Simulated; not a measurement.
# As2CO3: a trial structure relaxed, part 2 of 2

Where does this trial cell of As2CO3 go when cell and atoms are let free?

DFT PBE, scalar-relativistic, plane waves, PAW. Earlier steps stand in the parts before.

## (4) Final relaxation

The end of the coarse run is made exact in the group found at a tolerance of 0.06 Å and reduced to its primitive cell.

File input.yaml:

```yaml
crystal:
  lattice:
    - [3.7551315129, 0.0, 0.0]
    - [0.0, 3.7551315129, 0.0]
    - [0.0, 0.0, 6.4451047603]
  atoms:
    - { symbol: As, position: [0.5, 0.5, 0.3093459397] }
    - { symbol: As, position: [0.5, 0.5, 0.6906540603] }
    - { symbol: C, position: [0.5, 0.5, 0.0] }
    - { symbol: O, position: [0.0, 0.5, 0.0] }
    - { symbol: O, position: [0.5, 0.0, 0.0] }
    - { symbol: O, position: [0.0, 0.0, 0.0] }
basis:
  ecutwfc: 420
kpoints:
  mp_grid: { grid: [10, 10, 6] }
hamiltonian:
  xc: pbe
scf:
  occupations: { method: gaussian, width: 0.1 }
output:
  forces: true
  stress: true
  eigenvalues: true
  write_density: true
  write_potential: true
  elf: true
  volumetric_format: npy
relax:
  adjacent_minimum: "off"
  f_tol: 0.01
  max_steps: 80
  cell: { stress_tol: 0.05 }
```

Command:

```
$ dft run input.yaml --threads 1 --pin off --max-ram 2560MiB --backend cpu --events-out ev --progress --plain --runs-dir out
```

Log:

```text
Warning: RAYON_NUM_THREADS=1 ignored (pool sized by the plan → 1); use --threads N
[... 10 set-up lines as earlier in the session ...]
Crystal: 6 atoms, lattice volume = 90.883 Å³
Basis set: ecut = 420 eV, 1773 PW (Γ), exchange–correlation on 54×54×90 points (8 copies of the dense FFT grid, shifted against one another)
Bands: 32, of which v1, the nominal top of the filled ones, is band 26 counted from 1 (25 counted from 0)
[... 1 set-up line as earlier in the session ...]
Space group: P4/mmm (ITA 123), of the structure as read, at distance tolerance 4.5e-5 Å
k-points: 84 of 600
[... 10 set-up lines as earlier in the session ...]
SCF iter   1: F=—  HF=-11649.232209 eV  |F-HF|=—  |Δ(HF+E_count)|=         —  Δρ=1.90e-2  dr2=6.84e-1  ethr=1.77e-3  ⟨swp⟩=5.2  Hψ=10553  notcnv=0
preconditioner: auto → LDOS  [metal: Δε(μ)=0.003 eV  Ē_g=9.599 eV  σ=0.100 eV  W_gap=0.02  n_scr=20 (ndim 8)  ℏωp=22.0 eV  f_vac=0.093  D(μ)=6.58/eV (n_scr^D=66)  β→1.0]
SCF iter   2: F=—  HF=-11649.194379 eV  |F-HF|=—  |Δ(HF+E_count)|=   3.78e-2  Δρ=5.14e-3  dr2=3.17e-2  ethr=1.32e-3  ⟨swp⟩=2.0  Hψ=3658  notcnv=0  defer=22
SCF iter   3: F=—  HF=-11649.193213 eV  |F-HF|=—  |Δ(HF+E_count)|=   1.17e-3  Δρ=2.53e-3  dr2=9.09e-3  ethr=6.10e-5  ⟨swp⟩=2.2  Hψ=4049  notcnv=0  defer=31
SCF iter   4: F=—  HF=-11649.191809 eV  |F-HF|=—  |Δ(HF+E_count)|=   1.40e-3  Δρ=9.72e-4  dr2=9.75e-4  ethr=1.75e-5  ⟨swp⟩=2.0  Hψ=3587  notcnv=0  defer=31
SCF iter   5: F=—  HF=-11649.191712 eV  |F-HF|=—  |Δ(HF+E_count)|=   9.73e-5  Δρ=3.11e-4  dr2=9.26e-5  ethr=1.88e-6  ⟨swp⟩=1.5  Hψ=2689  notcnv=0  defer=31
SCF iter   6: F=—  HF=-11649.191592 eV  |F-HF|=—  |Δ(HF+E_count)|=   1.20e-4  Δρ=6.11e-5  dr2=5.55e-6  ethr=1.78e-7  ⟨swp⟩=2.3  Hψ=3556  notcnv=0  defer=30
SCF iter   7: F=—  HF=-11649.191592 eV  |F-HF|=—  |Δ(HF+E_count)|=   1.42e-7  Δρ=8.74e-6  dr2=1.29e-7  ethr=1.07e-8  ⟨swp⟩=2.6  Hψ=4412  notcnv=0  defer=30
SCF iter   8: F=-11649.191592 eV  HF=-11649.191592 eV  |F-HF|=5.43e-8  |Δ(HF+E_count)|=   3.06e-9  Δρ=5.79e-6  dr2=5.44e-8  ethr=1.92e-10  ⟨swp⟩=10.2  Hψ=17523  notcnv=0
SCF 1 converged in 8 iterations: F = -11649.191592 eV  dr2 = 5.44e-8
relax step   1: F+E_penalty+E_count = -11649.19159177 eV  Δ(F+E_penalty+E_count) = +0.000e0 eV  max|allowed force component| = 1.821e-1 eV/Å  Δτ_max = 0.0000 Å  P = +0.822 GPa  Ω = 90.883 Å³  (8 SCF iters, dr2 threshold 1.00e-7 eV, accepted)
Crystal: 6 atoms, lattice volume = 91.570 Å³
Basis set: ecut = 420 eV, 1789 PW (Γ), exchange–correlation on 54×54×90 points (8 copies of the dense FFT grid, shifted against one another)
[... 2 set-up lines as earlier in the session ...]
iter 1 solved again at ethr=1.02e-4 eV; its pass at ethr=3.10e-3 eV (dr2=5.31e-2 eV) is discarded
SCF iter   1: F=—  HF=-11649.203826 eV  |F-HF|=—  |Δ(HF+E_count)|=         —  Δρ=4.00e-3  dr2=5.43e-2  ethr=1.02e-4  ⟨swp⟩=1.0  Hψ=11014  notcnv=0
preconditioner: auto → LDOS  [metal: Δε(μ)=0.007 eV  Ē_g=9.582 eV  σ=0.100 eV  W_gap=0.04  n_scr=20 (ndim 8)  ℏωp=22.0 eV  f_vac=0.094  D(μ)=4.67/eV (n_scr^D=38)  β→1.0]
SCF iter   2: F=—  HF=-11649.200052 eV  |F-HF|=—  |Δ(HF+E_count)|=   3.77e-3  Δρ=1.17e-3  dr2=9.85e-4  ethr=1.02e-4  ⟨swp⟩=1.2  Hψ=2706  notcnv=0
SCF iter   3: F=—  HF=-11649.199974 eV  |F-HF|=—  |Δ(HF+E_count)|=   7.81e-5  Δρ=3.20e-4  dr2=1.91e-4  ethr=1.89e-6  ⟨swp⟩=2.1  Hψ=3709  notcnv=0
SCF iter   4: F=—  HF=-11649.199840 eV  |F-HF|=—  |Δ(HF+E_count)|=   1.34e-4  Δρ=1.27e-4  dr2=1.67e-5  ethr=3.67e-7  ⟨swp⟩=2.2  Hψ=3482  notcnv=0
SCF iter   5: F=—  HF=-11649.199839 eV  |F-HF|=—  |Δ(HF+E_count)|=   5.33e-7  Δρ=5.71e-5  dr2=4.31e-6  ethr=3.21e-8  ⟨swp⟩=2.3  Hψ=4890  notcnv=0
SCF iter   6: F=-11649.199838 eV  HF=-11649.199838 eV  |F-HF|=3.10e-7  |Δ(HF+E_count)|=   7.37e-7  Δρ=1.70e-5  dr2=2.96e-7  ethr=1.15e-9  ⟨swp⟩=6.7  Hψ=18030  notcnv=0
the search or the solves at the SCF's close seem to have found levels that the self-consistency loop had missed (the run counts 1). By its estimate they hold under 1e-12 electrons; where the run keeps them, the occupations were computed again with them
SCF 2 converged in 6 iterations: F = -11649.199838 eV  dr2 = 2.96e-7
relax step   2: F+E_penalty+E_count = -11649.19983817 eV  Δ(F+E_penalty+E_count) = -8.246e-3 eV  max|allowed force component| = 1.862e-1 eV/Å  Δτ_max = 0.0039 Å  P = +0.421 GPa  Ω = 91.570 Å³  energy of the carried Pulay correction = -1.843e-3 eV  (6 SCF iters, dr2 threshold 6.00e-7 eV, accepted)
Crystal: 6 atoms, lattice volume = 92.531 Å³
Basis set: ecut = 420 eV, 1813 PW (Γ), exchange–correlation on 54×54×90 points (8 copies of the dense FFT grid, shifted against one another)
iter 1 solved again at ethr=6.44e-4 eV; its pass at ethr=3.10e-3 eV (dr2=3.35e-1 eV) is discarded
SCF iter   1: F=—  HF=-11649.238326 eV  |F-HF|=—  |Δ(HF+E_count)|=         —  Δρ=1.02e-2  dr2=3.42e-1  ethr=6.44e-4  ⟨swp⟩=1.1  Hψ=13803  notcnv=0
preconditioner: auto → LDOS  [metal: Δε(μ)=0.023 eV  Ē_g=9.539 eV  σ=0.100 eV  W_gap=0.13  n_scr=20 (ndim 8)  ℏωp=21.8 eV  f_vac=0.103  D(μ)=3.78/eV (n_scr^D=36)  β→1.0]
SCF iter   2: F=—  HF=-11649.211471 eV  |F-HF|=—  |Δ(HF+E_count)|=   2.69e-2  Δρ=5.68e-3  dr2=5.10e-2  ethr=6.44e-4  ⟨swp⟩=2.2  Hψ=4011  notcnv=0  defer=2
SCF iter   3: F=—  HF=-11649.207607 eV  |F-HF|=—  |Δ(HF+E_count)|=   3.86e-3  Δρ=1.13e-3  dr2=2.58e-3  ethr=9.81e-5  ⟨swp⟩=1.7  Hψ=3596  notcnv=0  defer=6
SCF iter   4: F=—  HF=-11649.207316 eV  |F-HF|=—  |Δ(HF+E_count)|=   2.91e-4  Δρ=4.80e-4  dr2=2.65e-4  ethr=4.96e-6  ⟨swp⟩=2.0  Hψ=3436  notcnv=0  defer=6
SCF iter   5: F=—  HF=-11649.207195 eV  |F-HF|=—  |Δ(HF+E_count)|=   1.22e-4  Δρ=2.79e-4  dr2=1.06e-4  ethr=5.10e-7  ⟨swp⟩=2.3  Hψ=4316  notcnv=0  defer=6
SCF iter   6: F=—  HF=-11649.207173 eV  |F-HF|=—  |Δ(HF+E_count)|=   2.15e-5  Δρ=1.00e-4  dr2=1.17e-5  ethr=2.04e-7  ⟨swp⟩=2.0  Hψ=3492  notcnv=0  defer=6
SCF iter   7: F=-11649.207173 eV  HF=-11649.207173 eV  |F-HF|=4.32e-8  |Δ(HF+E_count)|=   7.53e-7  Δρ=9.44e-6  dr2=8.94e-8  ethr=1.15e-9  ⟨swp⟩=8.9  Hψ=18683  notcnv=0
the search or the solves at the SCF's close seem to have found levels that the self-consistency loop had missed (the run counts 1). By its estimate they hold under 1e-12 electrons; where the run keeps them, the occupations were computed again with them
SCF 3 converged in 7 iterations: F = -11649.207173 eV  dr2 = 8.94e-8
relax step   3: F+E_penalty+E_count = -11649.20717253 eV  Δ(F+E_penalty+E_count) = -7.334e-3 eV  max|allowed force component| = 2.422e-2 eV/Å  Δτ_max = 0.0242 Å  P = +0.811 GPa  Ω = 92.531 Å³  energy of the carried Pulay correction = -4.399e-3 eV  (7 SCF iters, dr2 threshold 6.00e-7 eV, accepted)
[... 13 lines left out ...]
relax step   4: F+E_penalty+E_count = -11649.20774146 eV  Δ(F+E_penalty+E_count) = -5.689e-4 eV  max|allowed force component| = 5.616e-2 eV/Å  Δτ_max = 0.0185 Å  P = -0.537 GPa  Ω = 94.160 Å³  energy of the carried Pulay correction = -8.669e-3 eV  (7 SCF iters, dr2 threshold 6.00e-7 eV, accepted)
[... 10 lines left out ...]
relax step   5: F+E_penalty+E_count = -11649.21007676 eV  Δ(F+E_penalty+E_count) = -2.335e-3 eV  max|allowed force component| = 1.630e-2 eV/Å  Δτ_max = 0.0009 Å  P = -0.076 GPa  Ω = 93.626 Å³  energy of the carried Pulay correction = -7.275e-3 eV  (5 SCF iters, dr2 threshold 6.00e-7 eV, accepted)
[... 11 lines left out ...]
relax step   6: F+E_penalty+E_count = -11649.21020379 eV  Δ(F+E_penalty+E_count) = -1.270e-4 eV  max|allowed force component| = 2.487e-3 eV/Å  Δτ_max = 0.0023 Å  P = +0.009 GPa  Ω = 93.593 Å³  energy of the carried Pulay correction = -7.189e-3 eV  (6 SCF iters, dr2 threshold 1.66e-8 eV, accepted)
[... 11 lines left out ...]
relax step   7: F+E_penalty+E_count = -11649.21728761 eV  Δ(F+E_penalty+E_count) = -7.084e-3 eV  max|allowed force component| = 2.322e-3 eV/Å  Δτ_max = 0.0000 Å  P = +0.126 GPa  Ω = 93.593 Å³  stress off target by 2.15e-1 GPa  SCF on the basis re-selected at this cell (its energy is not comparable with the rows above)  (7 SCF iters)
[... 11 lines left out ...]
relax step   8: F+E_penalty+E_count = -11649.21686757 eV  Δ(F+E_penalty+E_count) = +4.200e-4 eV  max|allowed force component| = 1.080e-4 eV/Å  Δτ_max = 0.0023 Å  P = +0.005 GPa  Ω = 93.774 Å³  energy of the carried Pulay correction = -5.018e-4 eV  (6 SCF iters, dr2 threshold 1.16e-7 eV, accepted)
iter 1 solved again at ethr=8.38e-8 eV; its pass at ethr=3.10e-3 eV (dr2=4.36e-5 eV) is discarded
SCF iter   1: F=—  HF=-11649.217459 eV  |F-HF|=—  |Δ(HF+E_count)|=         —  Δρ=3.57e-5  dr2=6.92e-7  ethr=8.38e-8  ⟨swp⟩=3.3  Hψ=16862  notcnv=0
preconditioner: auto → LDOS  [metal: Δε(μ)=0.008 eV  Ē_g=9.452 eV  σ=0.100 eV  W_gap=0.04  n_scr=20 (ndim 8)  ℏωp=21.7 eV  f_vac=0.104  D(μ)=5.26/eV (n_scr^D=46)  β→1.0]
SCF iter   2: F=—  HF=-11649.217348 eV  |F-HF|=—  |Δ(HF+E_count)|=   1.11e-4  Δρ=2.58e-5  dr2=5.62e-7  ethr=1.33e-9  ⟨swp⟩=2.3  Hψ=4433  notcnv=0
SCF iter   3: F=—  HF=-11649.217348 eV  |F-HF|=—  |Δ(HF+E_count)|=   1.81e-7  Δρ=1.21e-5  dr2=1.31e-7  ethr=1.08e-9  ⟨swp⟩=1.0  Hψ=2688  notcnv=0
SCF iter   4: F=—  HF=-11649.217348 eV  |F-HF|=—  |Δ(HF+E_count)|=   1.40e-7  Δρ=7.09e-6  dr2=5.86e-8  ethr=2.51e-10  ⟨swp⟩=1.0  Hψ=2688  notcnv=0
SCF iter   5: F=—  HF=-11649.217348 eV  |F-HF|=—  |Δ(HF+E_count)|=  4.37e-10  Δρ=4.46e-6  dr2=1.84e-8  ethr=1.13e-10  ⟨swp⟩=1.0  Hψ=2688  notcnv=0
SCF iter   6: F=—  HF=-11649.217348 eV  |F-HF|=—  |Δ(HF+E_count)|=   1.38e-8  Δρ=1.00e-6  dr2=9.03e-10  ethr=3.53e-11  ⟨swp⟩=1.0  Hψ=2688  notcnv=0
SCF iter   7: F=—  HF=-11649.217348 eV  |F-HF|=—  |Δ(HF+E_count)|=  2.11e-10  Δρ=2.83e-7  dr2=9.94e-11  ethr=1.74e-12  ⟨swp⟩=1.3  Hψ=2792  notcnv=0
SCF iter   8: F=-11649.217348 eV  HF=-11649.217348 eV  |F-HF|=3.64e-12  |Δ(HF+E_count)|=  1.09e-10  Δρ=6.05e-8  dr2=4.49e-12  ethr=1.00e-12  ⟨swp⟩=5.0  Hψ=10747  notcnv=0
SCF 9 converged in 8 iterations: F = -11649.217348 eV  dr2 = 4.49e-12
relax step   9: F+E_penalty+E_count = -11649.21734815 eV  Δ(F+E_penalty+E_count) = -4.806e-4 eV  max|allowed force component| = 5.214e-5 eV/Å  Δτ_max = 0.0000 Å  P = +0.010 GPa  Ω = 93.774 Å³  stress off target by 1.69e-2 GPa  SCF on the basis re-selected at this cell (its energy is not comparable with the rows above)  (8 SCF iters)
basis re-selected at this cell: Δ(F+E_penalty+E_count) = -4.806e-4 eV, ΔP = +0.005 GPa vs the last step (what re-selecting the basis moved, of the pressure what is left beyond the Pulay correction that the steps carried, after the strain that the cell walked since its last selection, with what the two solves' SCF thresholds leave and, on support functions, any second-order correction that the steps lacked; it is no measure of the basis error at this ecutwfc). This SCF's stress stands 1.69e-2 GPa from its target on what of the cell is left free (relax.cell.stress_tol is 5.00e-2 GPa) and its largest allowed force component is 5.21e-5 eV/Å (relax.f_tol is 1.00e-2 eV/Å): within both
SCF converged after 8 iterations
Free energy (F): -11649.217348 eV
Harris-Foulkes:  -11649.217348 eV  (|F-HF|=3.64e-12)
Internal energy: -11649.191033 eV  (E = F + TS)
E sigma→0 (E₀):  -11649.204191 eV
Entropy (-TS):   -0.026315 eV (-4.386 meV/atom)
Fermi energy:    5.741705 eV
--- Per-component energies (eV) ---
  E_band       = -659.468960
  E_kinetic    = 792.181325
  E_local      = -5519.082708  (includes V_loc(G=0)·N_el)
  E_nonlocal   = -1169.118363
  E_hartree    = 2682.001853
  E_xc         = -419.429732
  E_vxc        = -489.064153  (∫ρ·V_xc dr)
  E_paw        = -4234.850225  (= ΣΔE_a)
  E_vpaw       = 361.604761  (= ΣTr[D̂ρ^β])
  E_aug_tail   = 0.006497  (compensation charges beyond the density's cutoff)
  E_ewald      = -3780.899681
  E_smearing   = -0.026315  (= −TS)
  E_closure    = -0.000000  (closes the sum)
  Σ components = -11649.217348   (vs F -11649.217348, Δ=0.00e0)
--- Forces (eV/Å), atoms counted from 1 ---
  atom   1  As     0.00000000     0.00000000     0.00005214
  atom   2  As     0.00000000     0.00000000    -0.00005214
  atom   3  C      0.00000000     0.00000000     0.00000000
  atom   4  O     -0.00000000    -0.00000000     0.00000000
  atom   5  O     -0.00000000     0.00000000     0.00000000
  atom   6  O      0.00000000    -0.00000000     0.00000000
  max |Σ_I F_I| component: 6.78e-21 eV/Å
--- Stress (GPa, compression-positive) ---
        0.006804       0.000000       0.000000
        0.000000       0.006804       0.000000
        0.000000       0.000000       0.016878
  P = ⅓ Tr σ = 0.0102 GPa (0.102 kbar)
--- Band table (eV; the first three rows and the last of 84) ---
  k-point 0: bands = ["-30.4931", "-30.4635", "-30.4630", "-30.4609", "-30.4606", "-30.4464", "-30.4464", "-30.4209", "-30.4209", "-30.4142", "-15.1793", "-11.6982", "-9.5213", "-6.1105", "-5.4903", "-2.3697", "-2.2866", "-2.2866", "1.0178", "1.0178", "2.0858", "3.2748", "3.9066", "6.0677", "6.1811", "6.1811", "7.0492", "7.0656", "7.0656", "8.9016", "8.9016", "11.0576"]
  k-point 1: bands = ["-30.4929", "-30.4635", "-30.4630", "-30.4609", "-30.4606", "-30.4463", "-30.4463", "-30.4211", "-30.4211", "-30.4144", "-15.1787", "-11.6982", "-9.5164", "-6.2951", "-5.3317", "-2.2847", "-2.2847", "-2.1365", "1.0195", "1.0195", "1.8265", "3.2729", "3.4116", "5.9647", "5.9683", "5.9683", "7.3298", "7.3298", "8.0482", "8.9088", "8.9088", "11.1824"]
  k-point 2: bands = ["-30.4926", "-30.4635", "-30.4630", "-30.4609", "-30.4606", "-30.4459", "-30.4459", "-30.4214", "-30.4214", "-30.4148", "-15.1774", "-11.6982", "-9.5065", "-6.5382", "-5.1461", "-2.2812", "-2.2812", "-1.4843", "0.9355", "1.0227", "1.0227", "2.9754", "3.2686", "5.6947", "5.6947", "5.9234", "7.7056", "7.7056", "8.9284", "8.9284", "9.7629", "11.5550"]
  k-point 83: bands = ["-30.4916", "-30.4638", "-30.4613", "-30.4606", "-30.4583", "-30.4463", "-30.4463", "-30.4220", "-30.4220", "-30.4140", "-12.7614", "-12.7614", "-11.9142", "-8.2934", "-5.8071", "-0.7177", "0.2829", "1.5285", "1.5285", "3.2948", "3.7628", "3.9669", "4.0859", "4.4087", "4.4087", "4.9507", "4.9507", "5.1922", "5.1922", "6.3285", "7.9877", "7.9877"]
--- Relaxed structure (7 steps of the walk, 7 accepted, 2 SCFs on fresh bases) ---
  F+E_penalty+E_count = -11649.21734815 eV   max|allowed force component| = 5.214e-5 eV/Å   (the final SCF, on the basis selected at the relaxed cell)
  cell:  # Å, volume = 93.7736 Å³
    - [3.8164390349436066, -3.518738052136922e-34, 0.0]
    - [-3.518738052136922e-34, 3.8164390349436066, 0.0]
    - [0.0, 0.0, 6.438191414795002]
  atoms:
    - { symbol: As, position: [0.5, 0.5, 0.3015565039445202] }
    - { symbol: As, position: [0.5, 0.5, 0.6984434960554797] }
    - { symbol: C, position: [0.5, 0.5, 0.0] }
    - { symbol: O, position: [5.659705336512656e-36, 0.5, 0.0] }
    - { symbol: O, position: [0.5, 1.1937136624208145e-36, 0.0] }
    - { symbol: O, position: [9.516318707410653e-37, -7.095500790613207e-37, 0.0] }
```

Wall time 4.4 min (1 thread of Arm Neoverse N1, shared host); peak memory 0.48 GiB.

The steps of the relaxation:

| step | E - E(step 1) (eV/cell) | largest force component (eV/Å) | pressure (GPa) | volume (Å³) |
| --- | --- | --- | --- | --- |
| 1 | 0.0000 | 0.1821 | 0.82 | 90.88 |
| 2 | -0.0082 | 0.1862 | 0.42 | 91.57 |
| 3 | -0.0156 | 0.0242 | 0.81 | 92.53 |
| 4 | -0.0161 | 0.0562 | -0.54 | 94.16 |
| 5 | -0.0185 | 0.0163 | -0.08 | 93.63 |
| 6 | -0.0186 | 0.0025 | 0.01 | 93.59 |
| 7 | -0.0257 | 0.0023 | 0.13 | 93.59 |
| 8 | -0.0253 | 0.0001 | 0.00 | 93.77 |
| 9 | -0.0258 | 0.0001 | 0.01 | 93.77 |

Step 1 is the start. Steps 7, 9 each repeat the geometry before them on a plane-wave basis chosen anew, so the energy can jump there without any move.

|  | before | after | change |
| --- | --- | --- | --- |
| a (Å) | 3.755 | 3.816 | +1.6 % |
| b (Å) | 3.755 | 3.816 | +1.6 % |
| c (Å) | 6.445 | 6.438 | -0.1 % |
| volume (Å³/atom) | 15.15 | 15.63 | +3.2 % |
| shortest distance (Å) | 1.878 | 1.908 | +1.6 % |
| space group (0.01 Å) | P4/mmm | P4/mmm | same |

The run keeps the 16 symmetry operations of the start, so it could not have lowered the symmetry.

Density in a lattice plane of the grid's cell (edges 3.82 and 6.44 Å, at 0.500 of the third edge), which holds As and C and O.

Values in e/Å³, 12 rows by 8 columns:
```
 2.81  1.14  0.37  0.89  1.66  0.89  0.37  1.14
 0.23  0.18  0.22  0.63  1.12  0.63  0.22  0.18
 0.06  0.11  0.37  4.00 15.80  4.00  0.37  0.11
 0.05  0.12  0.45  6.07 24.97  6.07  0.45  0.12
 0.04  0.08  0.25  0.76  1.60  0.76  0.25  0.08
 0.04  0.06  0.14  0.29  0.38  0.29  0.14  0.06
 0.04  0.08  0.25  0.76  1.60  0.76  0.25  0.08
 0.05  0.12  0.45  6.07 24.97  6.07  0.45  0.12
 0.06  0.11  0.37  4.00 15.80  4.00  0.37  0.11
 0.23  0.18  0.22  0.63  1.12  0.63  0.22  0.18
 2.81  1.14  0.37  0.89  1.66  0.89  0.37  1.14
 7.66  3.27  0.62  1.14  1.47  1.14  0.62  3.27
```
Columns run along the first of these edges and rows up along the second, over one cell in 8 and 12 even steps from the bottom left corner. Atoms in the plane (fractional): As at (0.50, 0.30), As at (0.50, 0.70), C at (0.50, 0.00), O at (0.00, 0.00).

ELF in the same plane.

Values, 12 rows by 8 columns:
```
0.87 0.76 0.24 0.79 0.89 0.79 0.24 0.76
0.47 0.21 0.21 0.57 0.69 0.57 0.21 0.21
0.08 0.23 0.54 0.46 0.23 0.46 0.54 0.23
0.12 0.51 0.72 0.48 0.30 0.48 0.72 0.51
0.11 0.37 0.66 0.67 0.64 0.67 0.66 0.37
0.08 0.19 0.31 0.35 0.35 0.35 0.31 0.19
0.11 0.37 0.66 0.67 0.64 0.67 0.66 0.37
0.12 0.51 0.72 0.48 0.30 0.48 0.72 0.51
0.08 0.23 0.54 0.46 0.23 0.46 0.54 0.23
0.47 0.21 0.21 0.57 0.69 0.57 0.21 0.21
0.87 0.76 0.24 0.79 0.89 0.79 0.24 0.76
0.33 0.76 0.42 0.52 0.02 0.52 0.42 0.76
```
Columns run along the first of these edges and rows up along the second, over one cell in 8 and 12 even steps from the bottom left corner. Atoms in the plane (fractional): As at (0.50, 0.30), As at (0.50, 0.70), C at (0.50, 0.00), O at (0.00, 0.00).

Both are smooth fields of the valence electrons: close to the nuclei they are not physical.

Outside the cores ELF peaks at 0.93 in the shell around C, 0.6 Å from C; 0.93 beside O, off the lines to its neighbours, 0.6 Å from O; 0.74 beside As, off the lines to its neighbours, 1.2 Å from As.

## (5) A run with other settings

File input.yaml:

```yaml
crystal:
  lattice:
    - [3.8164390349, 0.0, 0.0]
    - [0.0, 3.8164390349, 0.0]
    - [0.0, 0.0, 6.4381914148]
  atoms:
    - { symbol: As, position: [0.5, 0.5, 0.3015565039] }
    - { symbol: As, position: [0.5, 0.5, 0.6984434961] }
    - { symbol: C, position: [0.5, 0.5, 0.0] }
    - { symbol: O, position: [0.0, 0.5, 0.0] }
    - { symbol: O, position: [0.5, 0.0, 0.0] }
    - { symbol: O, position: [0.0, 0.0, 0.0] }
basis:
  ecutwfc: 420
kpoints:
  mp_grid: { grid: [10, 10, 6] }
hamiltonian:
  xc: pbe
scf:
  occupations: { method: gaussian, width: 0.1 }
  max_iter: 50
output:
  forces: true
  eigenvalues: true
  stress: true
total_charge: -4
```

Command:

```
$ dft run input.yaml --threads 1 --pin off --max-ram 2560MiB --backend cpu --events-out ev --progress --plain --runs-dir out
```

Log, cut to the lines that bear on the results:

```text
Warning: RAYON_NUM_THREADS=1 ignored (pool sized by the plan → 1); use --threads N
[...]
[... 5 set-up lines as earlier in the session ...]
[...]
Crystal: 6 atoms, lattice volume = 93.774 Å³
[...]
  atom   3  C     -0.00000000     0.00000000     0.00000000
  atom   4  O     -0.00000000     0.00000000     0.00000000
  atom   5  O      0.00000000    -0.00000000     0.00000000
  atom   6  O      0.00000000    -0.00000000     0.00000000
[...]
--- Stress (GPa, compression-positive) ---
        8.646019       0.000000       0.000000
        0.000000       8.646019       0.000000
        0.000000       0.000000       7.433685
  P = ⅓ Tr σ = 8.2419 GPa (82.419 kbar)
--- Band table (eV; the first three rows and the last of 84) ---
[...]
```

It took 39 s on 1 thread of Arm Neoverse N1, shared host; peak memory 0.46 GiB.

## (6) Can this result be trusted?

This run ends as converged. Convergence says nothing about whether the input makes sense.

The suspect setting: total_charge is -4. The typed charge changes the electron count, so this is no longer the system that was meant.

The way back: delete total_charge (the default then holds).

```csv
run,ending,energy change,pressure (GPa),gap (eV),force (eV/Å),cycles,time
step 4,converged,-,0.0,0.00,0.00,-,4.4 min
altered,converged,not comparable,8.2,0.00,1.13,11,39 s
```

A change of charge puts the total energy on another scale; the pressure goes from 0.0 to 8.2 GPa and the largest force goes from 0.00 to 1.13 eV/Å. A charged periodic cell is neutralised by a uniform background, so its energy and pressure also depend on the cell's size.

## (7) Results

The summary covers parts 1 to 2. Changes of volume or cell count from the first structure of part 1.

```
                                                              quantity                                                                      value
                                symmetry at the end (tolerance 0.05 Å)                                               space group P4/mmm (No. 123)
                                                     conventional cell  a = 3.816 Å, b = 3.816 Å, c = 6.438 Å, α = 90.00°, β = 90.00°, γ = 90.00°
                                                                volume                                                              15.63 Å³/atom
energy over the elements (uncorrected; H, N, O, F and Cl as molecules)                                                              +1.49 eV/atom
                                                       gap on the mesh                                                               none (metal)
```

What this shows: The space group P4/mmm (No. 123) is kept, and the volume per atom shrinks by 10.1 % from the first guess. With a positive formation energy it can't be a ground state. No finished test with a distortion of lower symmetry is shown, so the end may be a saddle point.
